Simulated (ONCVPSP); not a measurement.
# Rb: generating and testing an ONCV potential

Do these settings give a usable potential? It is generated, then checked for transferability, scattering, ghosts and hardness.

Program: ONCVPSP 4.0.1.1 (patched build). Reference atom: PBE, scalar-relativistic, spherical and spin-unpolarised. All values are calculated.

**1. The atom and the settings**

Typed settings, in words:

* element: rubidium (Rb, Z = 37)
* type: optimised norm-conserving Vanderbilt (ONCV)
* frozen core: [Ar] 3d10
* valence charge: 9
* reference configuration: 4s2 4p6 5s1
* partial waves: 4s+5s: rc 2.30 bohr, ncon 4, nbas 7, qcut 4.9 1/bohr, 2 projectors; 4p: rc 2.25 bohr, ncon 4, nbas 9, qcut 4.9 1/bohr, 1 projector; d scattering state at 0.04 Ha: rc 2.20 bohr, ncon 3, nbas 7, qcut 4.2 1/bohr, 2 projectors, debl 3.5 Ha
* local potential: polynomial inside 1.60 bohr (lpopt 5, dvloc0 0 Ha)
* core correction: Teter function fitted to the true core (icmod 2), fcfact 0.3

An earlier all-electron run gives the scale for the radii.

All-electron outer shells of the reference configuration (PBE, scalar-relativistic, ld1.x):

```
shell  level (eV)  outermost node (bohr)  outermost maximum (bohr)
   3d     -103.96                      –                      0.39
   4s      -31.89                   0.62                      1.25
   4p      -15.96                   0.64                      1.42
   5s       -2.23                   1.79                      4.38
   5p       -0.75                   2.21                      6.21
```

**2. Generating the potential**

Rb.dat reads:

```
# ATOM AND REFERENCE CONFIGURATION
# atsym  z   nc   nv     iexc    psfile
  Rb 37.00    6    3        4      upf
#
#   n    l    f
    1    0    2.00
    2    0    2.00
    2    1    6.00
    3    0    2.00
    3    1    6.00
    3    2   10.00
    4    0    2.00
    4    1    6.00
    5    0    1.00
#
# PSEUDOPOTENTIAL AND OPTIMIZATION
# lmax
    2
#
#   l,   rc,      ep,       ncon, nbas, qcut
    0    2.30    0.00    4    7    4.90
    1    2.25    0.00    4    9    4.90
    2    2.20    0.04    3    7    4.20
#
# LOCAL POTENTIAL
# lloc, lpopt,  rc(5),   dvloc0
    4    5    1.60    0.00
#
# VANDERBILT-KLEINMAN-BYLANDER PROJECTORs
# l, nproj, debl
    0    2    3.20
    1    1    3.40
    2    2    3.50
#
# MODEL CORE CHARGE
# icmod, fcfact, rcfact
    2    0.30    1.05
#
# LOG DERIVATIVE ANALYSIS
# epsh1, epsh2, depsh
   -3.00    5.00    0.02
#
# OUTPUT GRID
# rlmax, drl
    6.00    0.01
#
# TEST CONFIGURATIONS
# ncnf
    4
# nvcnf
#   n    l    f
    3
    4    0    2.00
    4    1    6.00
    5    0    0.00
#
    3
    4    0    2.00
    4    1    6.00
    5    0    0.50
#
    4
    4    0    2.00
    4    1    6.00
    5    0    0.00
    5    1    1.00
#
    3
    4    0    2.00
    4    1    5.00
    5    0    1.00
#
```

Started as:

```
$ oncvpsp.x < Rb.dat > Rb.out
```

The output, Rb.out (without the consistency checks and plot data):

```text
ONCVPSP  (Optimized Norm-Conservinng Vanderbilt PSeudopotential)
scalar-relativistic version 4.0.1.1, modified

#   n    l    f        energy (Ha)
    1    0    2.00    -5.5248264E+02
    2    0    2.00    -7.3801351E+01
    2    1    6.00    -6.5422763E+01
    3    0    2.00    -1.0951336E+01
    3    1    6.00    -8.2640281E+00
    3    2   10.00    -3.8205859E+00
    4    0    2.00    -1.1720689E+00
    4    1    6.00    -5.8667428E-01
    5    0    1.00    -8.2006474E-02

Reference configufation results
  iterations    26
  all-electron total energy (Ha)   -2.98119643D+03

Begin loop to  construct optimized pseudo wave functions
and semi-local pseudopoentials for all angular momenta

Calculating optimized projector #   1

 for l=   0

    Fraction of norm inside rc  0.932670
    Optimizing pswf for qcut=   4.90 a_B^-1,  ecut=  12.01 Ha
    Residual kinetic energy error=  8.97D-06 Ha

    Energy error per electron        Cutoff
         Ha          eV             Ha
         0.01000     0.27211        4.94
         0.00100     0.02721        8.25
         0.00010     0.00272       10.20
         0.00001     0.00027       12.14

Calculating optimized projector #   2

 for l=   0

    Fraction of norm inside rc  0.034008
    Optimizing pswf for qcut=   4.90 a_B^-1,  ecut=  12.01 Ha
    Residual kinetic energy error=  5.07D-06 Ha

    Energy error per electron        Cutoff
         Ha          eV             Ha
         0.01000     0.27211        1.65
         0.00100     0.02721        6.34
         0.00010     0.00272        9.33
         0.00001     0.00027       11.47

Calculating optimized projector #   1

 for l=   1

    Fraction of norm inside rc  0.808653
    Optimizing pswf for qcut=   4.91 a_B^-1,  ecut=  12.05 Ha
    Residual kinetic energy error=  2.01D-06 Ha

    Energy error per electron        Cutoff
         Ha          eV             Ha
         0.01000     0.27211        4.93
         0.00100     0.02721        6.61
         0.00010     0.00272        8.08
         0.00001     0.00027        9.33

   Wellstate for l =  2  n =  4
     eigenvalue =   0.0400
     asymptotic potential =   0.5400
     half-point radius = 11.0184

   Wellstate for l =  2  n =  7
     eigenvalue =   3.5400
     asymptotic potential =   4.0400
     half-point radius =  4.2543

Calculating optimized projector #   1

 for l=   2

    Fraction of norm inside rc  0.152212
    Optimizing pswf for qcut=   4.20 a_B^-1,  ecut=   8.83 Ha
    Residual kinetic energy error=  1.08D-04 Ha

    Energy error per electron        Cutoff
         Ha          eV             Ha
         0.01000     0.27211        4.38
         0.00100     0.02721        6.73
         0.00010     0.00272        9.31
         0.00001     0.00027       34.46

Calculating optimized projector #   2

 for l=   2

    Fraction of norm inside rc  0.145373
    Optimizing pswf for qcut=   4.20 a_B^-1,  ecut=   8.83 Ha
    Residual kinetic energy error=  1.70D-02 Ha

    Energy error per electron        Cutoff
         Ha          eV             Ha
         0.01000     0.27211        9.62
         0.00100     0.02721       26.61
         0.00010     0.00272       51.49
         0.00001     0.00027       85.42

Construct Vanderbilt / Kleinmman-Bylander projectors

B matrix Hermiticity error, ll=   0
   1   2    4.2985E-05

  Orthonormal projector coefficients  5.0204E+00  8.4741E-01

B matrix Hermiticity error, ll=   2
   1   2    6.2484E-05

  Orthonormal projector coefficients -6.8572E+00  1.2893E+00

Model core correction analysis
  based on d2Exc/dn_idn_j

d2excae - all-electron derivatives

   -3.124851D-02   -2.650549D-02   -1.579378D-03
   -2.650562D-02   -2.561991D-02   -2.719769D-03
   -1.578225D-03   -2.716011D-03   -3.305254D-02

d2excps - pseudofunction derivatives with no core correction

   -3.843226D-02   -2.896965D-02   -2.080769D-03
   -2.897041D-02   -2.726049D-02   -2.907546D-03
   -2.080052D-03   -2.903812D-03   -3.308395D-02

rms 2nd derivative error    2.728856E-03

amplitude prefactor, scale prefactor
   10.6051    1.1662

d2excps - pseudofunction derivatives with core correction

   -2.830881D-02   -2.522788D-02   -1.453039D-03
   -2.522787D-02   -2.561641D-02   -2.658468D-03
   -1.451877D-03   -2.654714D-03   -3.304649D-02

rms 2nd derivative error    1.152110E-03

Pseudoatom total energy  -24.502824

Diagnostic tests using Vanderbilt-Kleinman-Bylander pseudopotentials
  1 or more projectors used as specified by nproj input data

   l    rcore       rmatch      e in        delta e   norm test  slope test

   0   2.3072861   2.3773403  -1.1720689   0.0000003   1.0000785   1.0000754
   0   2.3072861   2.3773403  -0.0820065   0.0000005   1.0000164   1.0000138

   1   2.2527320   2.3211298  -0.5866743  -0.0000012   0.9999978   1.0000037

   2   2.2126646   2.2798459   0.0400000  -0.0000647   0.9999997   0.9999997
   2   2.2126646   2.2798459   3.5400000  -0.0002345   1.0001194   1.0001194

 Testing for bound ghosts
   n   l    E NL Schr. Eq   E Basis Diag.   E Cutoff

   1   0       -1.172069       -1.172068     35.68
   2   0       -0.082006       -0.028997     35.68

   2   1       -0.586676       -0.586617     59.73

 Testing for highly-localized positive-energy ghosts
       l    <radius>/rc     E Basis Diag.   E Cutoff

       0        0.955625        4.492993     35.68  WARNING - GHOST(+)

       2        0.860173        7.476222     52.36  WARNING - GHOST(+)

Test configuration 0

   n   l     f        eae           eps        diff
   1   0  2.0000 -552.48263653
   2   0  2.0000  -73.80135132
   2   1  6.0000  -65.42276314
   3   0  2.0000  -10.95133622
   3   1  6.0000   -8.26402806
   3   2 10.0000   -3.82058588
   4   0  2.0000   -1.17206890   -1.17206858    3.28D-07
   4   1  6.0000   -0.58667428   -0.58667553   -1.25D-06
   5   0  1.0000   -0.08200647   -0.08200593    5.45D-07

    Total energies and differences
      AE_ref= -2.98119643D+03  AE_tst= -2.98119643D+03  dif=  0.00D+00
      PS_ref= -2.45028238D+01  PS_tst= -2.45028238D+01  dif=  0.00D+00
      PSP excitation error=  0.00D+00

Test configuration 1

   n   l     f        eae           eps        diff
   1   0  2.0000 -552.69541296
   2   0  2.0000  -74.01395381
   2   1  6.0000  -65.63535569
   3   0  2.0000  -11.16379316
   3   1  6.0000   -8.47646182
   3   2 10.0000   -4.03298005
   4   0  2.0000   -1.38291274   -1.38309359   -1.81D-04
   4   1  6.0000   -0.79564317   -0.79562751    1.57D-05

    Total energies and differences
      AE_ref= -2.98119643D+03  AE_tst= -2.98104379D+03  dif=  1.53D-01
      PS_ref= -2.45028238D+01  PS_tst= -2.43501744D+01  dif=  1.53D-01
      PSP excitation error= -1.02D-05

Test configuration 2

   n   l     f        eae           eps        diff
   1   0  2.0000 -552.58119750
   2   0  2.0000  -73.89984079
   2   1  6.0000  -65.52125044
   3   0  2.0000  -11.04976564
   3   1  6.0000   -8.36244902
   3   2 10.0000   -3.91899164
   4   0  2.0000   -1.26989415   -1.26996026   -6.61D-05
   4   1  6.0000   -0.68387366   -0.68386797    5.69D-06
   5   0  0.5000   -0.15144507   -0.15144758   -2.51D-06

    Total energies and differences
      AE_ref= -2.98119643D+03  AE_tst= -2.98113843D+03  dif=  5.80D-02
      PS_ref= -2.45028238D+01  PS_tst= -2.44448189D+01  dif=  5.80D-02
      PSP excitation error= -2.85D-06

Test configuration 3

   n   l     f        eae           eps        diff
   1   0  2.0000 -552.53605803
   2   0  2.0000  -73.85480499
   2   1  6.0000  -65.47618022
   3   0  2.0000  -11.00483281
   3   1  6.0000   -8.31750768
   3   2 10.0000   -3.87404476
   4   0  2.0000   -1.22503475   -1.22449541    5.39D-04
   4   1  6.0000   -0.63853642   -0.63789002    6.46D-04
   5   1  1.0000   -0.04943380   -0.04947087   -3.71D-05

    Total energies and differences
      AE_ref= -2.98119643D+03  AE_tst= -2.98114058D+03  dif=  5.59D-02
      PS_ref= -2.45028238D+01  PS_tst= -2.44471973D+01  dif=  5.56D-02
      PSP excitation error=  2.31D-04

Test configuration 4

   n   l     f        eae           eps        diff
   1   0  2.0000 -552.95709456
   2   0  2.0000  -74.26964827
   2   1  6.0000  -65.89190292
   3   0  2.0000  -11.41407606
   3   1  6.0000   -8.72663289
   3   2 10.0000   -4.28259674
   4   0  2.0000   -1.58551016   -1.58597352   -4.63D-04
   4   1  5.0000   -0.97796556   -0.97757015    3.95D-04
   5   0  1.0000   -0.29663479   -0.29660271    3.21D-05

    Total energies and differences
      AE_ref= -2.98119643D+03  AE_tst= -2.98041955D+03  dif=  7.77D-01
      PS_ref= -2.45028238D+01  PS_tst= -2.37259658D+01  dif=  7.77D-01
      PSP excitation error=  2.51D-05
```

It took 5 s on 1 thread of Neoverse-N1, shared host.

Partial waves on a coarse radial grid (AE all-electron, PS pseudo):

| r (bohr) | 4s AE | 4s PS | 4p AE | 4p PS |
| --- | --- | --- | --- | --- |
| 0.115 | 0.3006 | 0.1013 | 0.2278 | 0.0144 |
| 0.230 | -0.1000 | 0.2031 | -0.1550 | 0.0564 |
| 0.345 | -0.4591 | 0.3053 | -0.3927 | 0.1228 |
| 0.460 | -0.4066 | 0.4070 | -0.3457 | 0.2083 |
| 0.575 | -0.1239 | 0.5063 | -0.1414 | 0.3064 |
| 0.690 | 0.2094 | 0.6000 | 0.1069 | 0.4097 |
| 0.805 | 0.4999 | 0.6846 | 0.3382 | 0.5113 |
| 0.920 | 0.7153 | 0.7560 | 0.5270 | 0.6046 |
| 1.035 | 0.8537 | 0.8109 | 0.6675 | 0.6844 |
| 1.150 | 0.9259 | 0.8465 | 0.7624 | 0.7468 |
| 1.265 | 0.9460 | 0.8613 | 0.8179 | 0.7897 |
| 1.380 | 0.9278 | 0.8556 | 0.8414 | 0.8127 |
| 1.495 | 0.8836 | 0.8306 | 0.8399 | 0.8168 |
| 1.610 | 0.8232 | 0.7894 | 0.8202 | 0.8045 |
| 1.725 | 0.7540 | 0.7355 | 0.7874 | 0.7786 |
| 1.840 | 0.6816 | 0.6731 | 0.7461 | 0.7422 |
| 1.955 | 0.6096 | 0.6067 | 0.6997 | 0.6985 |
| 2.070 | 0.5406 | 0.5400 | 0.6507 | 0.6505 |
| 2.185 | 0.4761 | 0.4760 | 0.6010 | 0.6010 |
| 2.300 | 0.4168 | 0.4168 | 0.5521 | 0.5521 |
| 2.415 | 0.3632 | 0.3632 | 0.5048 | 0.5048 |
| 2.530 | 0.3152 | 0.3152 | 0.4598 | 0.4598 |
| 2.645 | 0.2727 | 0.2726 | 0.4175 | 0.4175 |
| 2.760 | 0.2352 | 0.2351 | 0.3781 | 0.3781 |
| 2.875 | 0.2023 | 0.2023 | 0.3417 | 0.3417 |
| 2.990 | 0.1737 | 0.1737 | 0.3082 | 0.3082 |

Densities times 4π (e/bohr³); a dash where the program caps the true core:

| r (bohr) | pseudo valence | true core | model core |
| --- | --- | --- | --- |
| 0.115 | 1.695 | – | 40.52 |
| 0.345 | 2.376 | – | 31.5 |
| 0.575 | 3.302 | – | 18.79 |
| 0.805 | 3.908 | 16.22 | 8.346 |
| 1.035 | 3.881 | 2.873 | 2.599 |
| 1.265 | 3.281 | 0.5343 | 0.5006 |
| 1.495 | 2.414 | 0.1055 | 0.04156 |
| 1.725 | 1.586 | 0.02193 | 2.435e-05 |
| 1.955 | 0.9598 | 0.004754 | 0.0008581 |
| 2.185 | 0.5539 | 0.001063 | 0.000109 |
| 2.415 | 0.3166 | 0.0002436 | 2.133e-05 |
| 2.645 | 0.1833 | 5.686e-05 | 2.746e-05 |
| 2.875 | 0.1094 | 1.352e-05 | 1.682e-07 |

**3. The configuration tests of the same run**

Energies count from the reference configuration 4s2 4p6 5s1; the error is all-electron less pseudo.

```csv
valence configuration,charge,ΔE all-electron (eV),error AE − PS (meV)
4s2 4p6 5s0,+1,4.154,-0.3
4s2 4p6 5s0.5,+0.5,1.578,-0.1
4s2 4p6 5s0 5p1,0,1.520,+6.3
4s2 4p5 5s1,+1,21.140,+0.7
```

**4. Does it scatter like the atom?**

Taken from the files of the generation run. The phase is arctan(r·R′/R) of the radial function R, unwrapped, with energies in Ha. A pole is an energy at which the radial function vanishes at the test radius. The pseudo phase is shifted by a multiple of π to meet the all-electron one at the reference energy. Levels narrower than the energy grid can be missing from the poles. The last column is the largest difference on the grid between −0.5 and +0.5 Ha.

| channel | radius (bohr) | reference (Ha) | poles AE | poles PS | window around the reference with phases within 0.05 rad (Ha) | largest difference near zero (rad) |
| --- | --- | --- | --- | --- | --- | --- |
| s | 2.34 | -0.08 | -0.93, 3.46 | -0.93, 3.23 | below 3.7 | 0.000 |
| p | 2.28 | -0.59 | -0.11, 4.49 | -0.12, 3.31 | below 0.8 | 0.013 |
| d | 2.24 | 0.04 | 1.25 | 1.26 | the whole range | 0.000 |

Phases (rad) along the scan:

| E (Ha) | p AE | p PS | d AE | d PS |
| --- | --- | --- | --- | --- |
| -2.98 | 1.319 | 1.318 | 1.343 | 1.343 |
| -2.54 | 1.281 | 1.280 | 1.319 | 1.318 |
| -2.10 | 1.220 | 1.219 | 1.285 | 1.284 |
| -1.66 | 1.100 | 1.098 | 1.234 | 1.234 |
| -1.22 | 0.729 | 0.723 | 1.151 | 1.150 |
| -0.78 | -0.797 | -0.799 | 0.980 | 0.980 |
| -0.34 | -1.454 | -1.455 | 0.488 | 0.488 |
| 0.10 | -1.650 | -1.657 | -0.712 | -0.712 |
| 0.54 | -1.794 | -1.818 | -1.288 | -1.288 |
| 0.98 | -2.004 | -2.113 | -1.492 | -1.492 |
| 1.42 | -2.579 | -3.228 | -1.612 | -1.611 |
| 1.86 | -3.829 | -4.253 | -1.721 | -1.719 |
| 2.30 | -4.326 | -4.509 | -1.880 | -1.877 |
| 2.74 | -4.497 | -4.620 | -2.300 | -2.294 |
| 3.18 | -4.583 | -4.693 | -3.669 | -3.667 |
| 3.62 | -4.638 | -4.757 | -4.311 | -4.311 |
| 4.06 | -4.679 | -4.835 | -4.494 | -4.493 |
| 4.50 | -4.713 | -4.976 | -4.580 | -4.579 |
| 4.94 | -4.746 | -5.511 | -4.633 | -4.631 |

**5. Convergence and ghost test**

Read off the output, the cutoffs (Ha) at which the residual kinetic energy of the hardest occupied pseudo-wave falls to 1 and 0.1 mHa per electron: 8.2 Ha and 10 Ha.

The program's own ghost test: no bound ghost flagged; GHOST(+) flagged for s at 122.3 eV, d at 203.4 eV.

Cutoff (Ha) at which the first wave of each channel reaches a given error (Ha per electron):

| error | s | p | d |
| --- | --- | --- | --- |
| 1.0e-02 | 4.9 | 4.9 | 4.4 |
| 3.2e-03 | 6.8 | 5.8 | 5.6 |
| 1.0e-03 | 8.3 | 6.6 | 6.7 |
| 3.2e-04 | 9.2 | 7.3 | 7.8 |
| 1.0e-04 | 10.2 | 8.1 | 9.3 |
| 3.2e-05 | 11.2 | 8.7 | 15.4 |
| 1.0e-05 | 12.1 | 9.3 | 34.5 |

**6. Summary of results**

```
                                                quantity                          value
  cutoffs for 1 and 0.1 mHa per electron, occupied waves               8.2 Ha and 10 Ha
                                            bound ghosts                     none found
                                          GHOST(+) flags       s at 122 eV, d at 203 eV
                            largest test error (AE − PS)  +6.3 meV, for 4s2 4p6 5s0 5p1
largest phase difference near zero energy, channels read                      0.013 rad
 rms error of d²Exc/dn², without and with the model core              2.73 and 1.15 mHa
```

In words: The worst unpolarised test, 4s2 4p6 5s0 5p1, is off by 6.3 meV on 1.5 eV; by total energies transferability rates as good. It counts as soft on the atom at that tolerance, with 8.2 Ha needed at the looser tolerance. At the looser tolerance the 4s wave is the slowest; 4p needs 7 Ha. It is free of bound ghosts as far as tested. Near zero energy the phases of the channels with partial waves agree within 0.013 rad. The program also flags highly localised states, GHOST(+) (s, d). These are tests on the free atom; a crystal test is still owed.
